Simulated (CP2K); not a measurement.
# C2H7NSi (SMILES NC1C[SiH2]1): AM1, part 2 of 2

CP2K 2026.2. The steps go on from the part before.

## Step 3: The distorted shape

Contents of molecule.xyz:

```xyz
11

N     -1.533181     0.566071    -0.354308
C     -0.147881     0.327371    -0.055208
C      0.100119    -0.779729     0.985092
Si     0.649019    -1.215929    -0.725208
H     -1.646381     1.028271    -1.246108
H     -1.969981     1.141471     0.357392
H      0.701400     1.454200     0.118600
H      0.829119    -0.571729     1.761192
H     -0.803881    -1.257029     1.350492
H      2.092719    -1.199929    -1.045608
H     -0.165681    -2.150129    -1.526908
```

Contents of gas.inp:

```
&FORCE_EVAL
 METHOD QUICKSTEP
 &DFT
  ! Quickstep
  &QS
   METHOD AM1
   EPS_DEFAULT 1.0E-10
   &SE
    &COULOMB
     CUTOFF [angstrom] 50
     RC_RANGE [angstrom] 0
    &END COULOMB
    &EXCHANGE
     CUTOFF [angstrom] 50
     RC_RANGE [angstrom] 0
    &END EXCHANGE
   &END SE
  &END QS
  &POISSON
   PERIODIC NONE
   POISSON_SOLVER ANALYTIC
  &END POISSON
  ! SCF settings
  &SCF
   SCF_GUESS ATOMIC
   EPS_SCF 1.0E-07
   MAX_SCF 50
   &OT
    MINIMIZER DIIS
    PRECONDITIONER FULL_ALL
   &END OT
   &OUTER_SCF
    EPS_SCF 1.0E-07
    MAX_SCF 5
   &END OUTER_SCF
  &END SCF
  ! extra output
  &PRINT
   &MOMENTS
    PERIODIC F
    REFERENCE COM
    MAX_MOMENT 1
   &END MOMENTS
   &MO_CUBES
    NLUMO 1
    NHOMO -1
    WRITE_CUBE F
   &END MO_CUBES
   &HIRSHFELD OFF
   &END HIRSHFELD
  &END PRINT
 &END DFT
 ! atoms, cell and kinds
 &SUBSYS
  &CELL
   ABC 14.1 13.6 13.3
   PERIODIC NONE
  &END CELL
  &TOPOLOGY
   COORD_FILE_NAME molecule.xyz
   COORD_FILE_FORMAT XYZ
   &CENTER_COORDINATES
   &END CENTER_COORDINATES
  &END TOPOLOGY
 &END SUBSYS
&END FORCE_EVAL

&GLOBAL
 PROJECT_NAME gas
 RUN_TYPE ENERGY
 PRINT_LEVEL MEDIUM
&END GLOBAL
```

Launch:

```console
$ OMP_NUM_THREADS=1 cp2k.psmp -i gas.inp > gas.out 2>&1
```

What it wrote:

```text
CP2K| version string:                                       CP2K version 2026.2
 CP2K| Input file name                                                   gas.inp

 GLOBAL| Basis set file name                                           BASIS_SET
 GLOBAL| Potential file name                                           POTENTIAL
 GLOBAL| Coordinate file name                                       molecule.xyz
 GLOBAL| Method name                                                        CP2K
 GLOBAL| Project name                                                        gas
 GLOBAL| Run type                                                         ENERGY
 GLOBAL| FFT library                                                       FFTW3
 GLOBAL| Diagonalization library                                       ScaLAPACK
 GLOBAL| Global print level                                               MEDIUM
 GLOBAL| Total number of message passing processes                             1
 GLOBAL| Number of threads for this process                                    1
 GLOBAL| CPU model name                                                  UNKNOWN

 CELL| Volume [angstrom^3]:                                          2550.408000
 CELL| Vector a [angstrom]:      14.100     0.000     0.000   |a| =    14.100000
 CELL| Vector b [angstrom]:       0.000    13.600     0.000   |b| =    13.600000
 CELL| Vector c [angstrom]:       0.000     0.000    13.300   |c| =    13.300000
 CELL| Angle (b,c), alpha [degree]:                                    90.000000
 CELL| Angle (a,c), beta  [degree]:                                    90.000000
 CELL| Angle (a,b), gamma [degree]:                                    90.000000
 CELL| Numerically orthorhombic:                                             YES
 CELL| Periodicity                                                          NONE

 GENERATE|  Preliminary Number of Bonds generated:                             0
 GENERATE|  Achieved consistency in connectivity generation.

                                   2008 - 2015

 SEMIEMPIRICAL|                             Coulomb Integral cutoff/taper values
 SEMIEMPIRICAL| Cutoff [a.u.]                                             94.486
 SEMIEMPIRICAL| Taper  [a.u.]                                             94.486
 SEMIEMPIRICAL| Range  [a.u.]                                              0.000

 SEMIEMPIRICAL|                            Exchange Integral cutoff/taper values
 SEMIEMPIRICAL| Cutoff [a.u.]                                             94.486
 SEMIEMPIRICAL| Taper  [a.u.]                                             94.486
 SEMIEMPIRICAL| Range  [a.u.]                                              0.000

 ATOMIC KIND INFORMATION

  1. Atomic kind: N                                     Number of atoms:       1

     Orbital Basis Set                                           Nitrogen_STO-6G

       Number of orbital shell sets:                                           2
       Number of orbital shells:                                               2
       Number of primitive Cartesian functions:                               12
       Number of Cartesian basis functions:                                    4
       Number of spherical basis functions:                                    4
       Norm type:                                                              2

     AE Potential information for                                       Nitrogen
       Gaussian exponent of the core charge distribution:               3.555556
       Electronic configuration (s p d ...):                       2   3   0   0

  2. Atomic kind: C                                     Number of atoms:       2

     Orbital Basis Set                                             Carbon_STO-6G

       Number of orbital shell sets:                                           2
       Number of orbital shells:                                               2
       Number of primitive Cartesian functions:                               12
       Number of Cartesian basis functions:                                    4
       Number of spherical basis functions:                                    4
       Norm type:                                                              2

     AE Potential information for                                         Carbon
       Gaussian exponent of the core charge distribution:               3.373250
       Electronic configuration (s p d ...):                       2   2   0   0

  3. Atomic kind: Si                                    Number of atoms:       1

     Orbital Basis Set                                            Silicon_STO-6G

       Number of orbital shell sets:                                           2
       Number of orbital shells:                                               2
       Number of primitive Cartesian functions:                               12
       Number of Cartesian basis functions:                                    4
       Number of spherical basis functions:                                    4
       Norm type:                                                              2

     AE Potential information for                                        Silicon
       Gaussian exponent of the core charge distribution:               1.623245
       Electronic configuration (s p d ...):                       2   2   0   0

  4. Atomic kind: H                                     Number of atoms:       7

     Orbital Basis Set                                           Hydrogen_STO-6G

       Number of orbital shell sets:                                           1
       Number of orbital shells:                                               1
       Number of primitive Cartesian functions:                                6
       Number of Cartesian basis functions:                                    1
       Number of spherical basis functions:                                    1
       Norm type:                                                              2

     AE Potential information for                                       Hydrogen
       Gaussian exponent of the core charge distribution:              12.500000
       Electronic configuration (s p d ...):                       1   0   0   0

 MOLECULE KIND INFORMATION

 All atoms are their own molecule, skipping detailed information

 TOTAL NUMBERS AND MAXIMUM NUMBERS

  Total number of            - Atomic kinds:                                   4
                             - Atoms:                                         11
                             - Shell sets:                                    15
                             - Shells:                                        15
                             - Primitive Cartesian functions:                 90
                             - Cartesian basis functions:                     23
                             - Spherical basis functions:                     23

  Maximum angular momentum of the orbital basis functions:                     1

 MODULE QUICKSTEP: ATOMIC COORDINATES IN ANGSTROM

   Atom Kind Element         X             Y             Z       Z(eff)     Mass
      1    1 N     7      5.455450      7.714036      6.178550   5.0000  14.0067
      2    2 C     6      6.840750      7.475336      6.477650   4.0000  12.0107
      3    2 C     6      7.088750      6.368235      7.517950   4.0000  12.0107
[... 7 lines of this table left out ...]
     11    4 H     1      6.822950      4.997835      5.005950   1.0000   1.0079

 SCF PARAMETERS         Density guess:                                    ATOMIC
                        --------------------------------------------------------
                        max_scf:                                              50
                        max_scf_history:                                       0
                        max_diis:                                              4
                        --------------------------------------------------------
                        eps_scf:                                        1.00E-07
                        eps_scf_history:                                0.00E+00
                        eps_diis:                                       0.00E+00
                        eps_eigval:                                     1.00E-05
                        --------------------------------------------------------
                        level_shift [a.u.]:                             0.000000
                        --------------------------------------------------------
                        Outer loop SCF in use
                        No variables optimised in outer loop
                        eps_scf                                         1.00E-07
                        max_scf                                                5
                        No outer loop optimization
                        step_size                                       5.00E-01

 PW_GRID| Information for grid number                                          1
 PW_GRID| Cutoff [a.u.]                                                      1.0
 PW_GRID| spherical cutoff:                                                   NO
 PW_GRID|   Bounds   1             -6       5                Points:          12
 PW_GRID|   Bounds   2             -6       5                Points:          12
 PW_GRID|   Bounds   3             -6       5                Points:          12
 PW_GRID| Volume element (a.u.^3)   9.960         Volume (a.u.^3)     17211.0065
 PW_GRID| Grid span                                                    FULLSPACE

 POISSON| Solver                                                        ANALYTIC
 POISSON| Periodicity                                                       NONE

 Extrapolation method: initial_guess

 Number of electrons:                                                         24
 Number of occupied orbitals:                                                 12
 Number of molecular orbitals:                                                12

 Number of orbital functions:                                                 23
 Number of independent orbital functions:                                     23

 SCF WAVEFUNCTION OPTIMIZATION

  ----------------------------------- OT ---------------------------------------
  Minimizer      : DIIS                : direct inversion
                                         in the iterative subspace
                                         using   7 DIIS vectors
                                         safer DIIS on
  Preconditioner : FULL_ALL            : diagonalization, state selective
  Precond_solver : DEFAULT
  stepsize       :    0.15000000                  energy_gap     :    0.08000000
  eps_taylor     :   0.10000E-15                  max_taylor     :             4
  ----------------------------------- OT ---------------------------------------

  Step     Update method      Time    Convergence         Total energy    Change
  ------------------------------------------------------------------------------
     1 OT DIIS     0.15E+00    0.0     0.34211944       -19.1131406031 -1.91E+01
     2 OT DIIS     0.15E+00    0.0     0.29424122       -21.4446476295 -2.33E+00
     3 OT DIIS     0.15E+00    0.0     0.15643017       -22.6096765944 -1.17E+00
[... 46 lines of this table left out ...]
    50 OT DIIS     0.15E+00    0.0     0.00038178       -23.5684781321 -1.31E-05

  Leaving inner SCF loop after reaching    50 steps.

  Core-core repulsion energy [eV]:                           1497.24777283555295
  Core Hamiltonian energy [eV]:                              -987.19467547165709
  Two-electron integral energy [eV]:                        -2302.76800546421782
  Electronic energy [eV]:                                   -2138.57867820376623

  Total energy [eV]:                                         -641.33090536821305

  Atomic reference energy [eV]:                               643.05291731010720
  Heat of formation [kcal/mol]:                                39.71054189940910

  outer SCF iter =    1 RMS gradient =   0.38E-03 energy =        -23.5684781321

  ----------------------------------- OT ---------------------------------------
  Minimizer      : DIIS                : direct inversion
                                         in the iterative subspace
                                         using   7 DIIS vectors
                                         safer DIIS on
  Preconditioner : FULL_ALL            : diagonalization, state selective
  Precond_solver : DEFAULT
  stepsize       :    0.15000000                  energy_gap     :    0.08000000
  eps_taylor     :   0.10000E-15                  max_taylor     :             4
  ----------------------------------- OT ---------------------------------------

  Step     Update method      Time    Convergence         Total energy    Change
  ------------------------------------------------------------------------------
     1 OT DIIS     0.15E+00    0.0     0.00066410       -23.5684929996 -1.49E-05
     2 OT DIIS     0.15E+00    0.0     0.00042256       -23.5685079009 -1.49E-05
     3 OT DIIS     0.15E+00    0.0     0.00008284       -23.5685183404 -1.04E-05
[... 5 lines of this table left out ...]
     9 OT DIIS     0.15E+00    0.0     0.00000005       -23.5685188092 -3.91E-12

  *** SCF run converged in     9 steps ***

  Core-core repulsion energy [eV]:                           1497.24777283555295
  Core Hamiltonian energy [eV]:                              -987.15546948431404
  Two-electron integral energy [eV]:                        -2302.84863119538386
  Electronic energy [eV]:                                   -2138.57978508200586

  Total energy [eV]:                                         -641.33201224645290

  Atomic reference energy [eV]:                               643.05291731010720
  Heat of formation [kcal/mol]:                                39.68501667879420

  outer SCF iter =    2 RMS gradient =   0.52E-07 energy =        -23.5685188092
  outer SCF loop converged in   2 iterations or   59 steps

 POPULATION ANALYSIS

  # Atom   Element   Kind        Atomic population                    Net charge
       1      N         1                 5.305457                     -0.305457
       2      C         2                 4.301532                     -0.301532
       3      C         2                 4.415476                     -0.415476
[... 7 lines of this table left out ...]
      11      H         4                 1.140293                     -0.140293
 # Total charge                          24.000000                     -0.000000

 SE_DIPOLE| Dipole type                                             non-periodic
 SE_DIPOLE| Moment [a.u.]          -0.23737618      -0.36212347       0.08020916
 SE_DIPOLE| Moment [Debye]         -0.60335000      -0.92042597       0.20387133
 SE_DIPOLE| Derivative [a.u.]       0.00000000       0.00000000       0.00000000

 *** WARNING in qs_scf_post_se.F:140 :: Printing of MO cube files not ***
 *** implemented for Semi-Empirical method.                           ***

 ENERGY| Total FORCE_EVAL ( QS ) energy [hartree]            -23.568518809157538

 MEMORY| Estimated peak process memory [MiB]                                 139

 -------------------------------------------------------------------------------
 ----                             MULTIGRID INFO                            ----
 -------------------------------------------------------------------------------
 total grid count     :          1806              cutoff [a.u.]            1.00

 -------------------------------------------------------------------------------
 -                                                                             -
 -                                T I M I N G                                  -
 -                                                                             -
 -------------------------------------------------------------------------------
 SUBROUTINE                       CALLS  ASD         SELF TIME        TOTAL TIME
                                MAXIMUM       AVERAGE  MAXIMUM  AVERAGE  MAXIMUM
 CP2K                                 1  1.0    0.003    0.003    0.373    0.373
 qs_energies                          1  2.0    0.000    0.000    0.365    0.365
 scf_env_do_scf                       1  3.0    0.000    0.000    0.362    0.362
 scf_env_do_scf_inner_loop           59  4.0    0.004    0.004    0.354    0.354
 qs_scf_new_mos                      59  5.0    0.000    0.000    0.317    0.317
 qs_scf_loop_do_ot                   59  6.0    0.000    0.000    0.317    0.317
 ot_scf_mini                         59  7.0    0.000    0.000    0.302    0.302
 dbcsr_multiply_generic            1282 10.3    0.017    0.017    0.269    0.269
 ot_mini                             59  8.0    0.000    0.000    0.206    0.206
 qs_ot_get_derivative                59  9.0    0.000    0.000    0.158    0.158
 make_m2s                          2564 11.3    0.008    0.008    0.116    0.116
 qs_ot_get_derivative_diag           49 10.0    0.000    0.000    0.105    0.105
 multiply_cannon                   1282 11.3    0.043    0.043    0.072    0.072
 qs_ot_get_p                         61  7.9    0.000    0.000    0.071    0.071
 make_images                       2564 12.3    0.022    0.022    0.063    0.063
 -------------------------------------------------------------------------------

 -------------------------------------------------------------------------------
```

Wall time 0.6 s (1 thread of Arm Neoverse V2, shared host).

## Step 4: Outcome

The summary covers parts 1 to 2.

Level: AM1.

```
                                                         quantity          value
                                        first shape: total energy   -23.60511 Eh
                                       first shape: dipole moment         1.22 D
                                   first shape: heat of formation  16.7 kcal/mol
                                    distorted shape: total energy   -23.56852 Eh
                                   distorted shape: dipole moment         1.12 D
                               distorted shape: heat of formation  39.7 kcal/mol
energy change with the C2–H7 bond stretched from 1.094 to 1.422 Å       0.996 eV
```

**Reading.** With the C2–H7 bond stretched from 1.094 to 1.422 Å the energy rises by 1.00 eV (23.0 kcal/mol). The first shape isn't relaxed at this level, so the change isn't measured from a minimum.
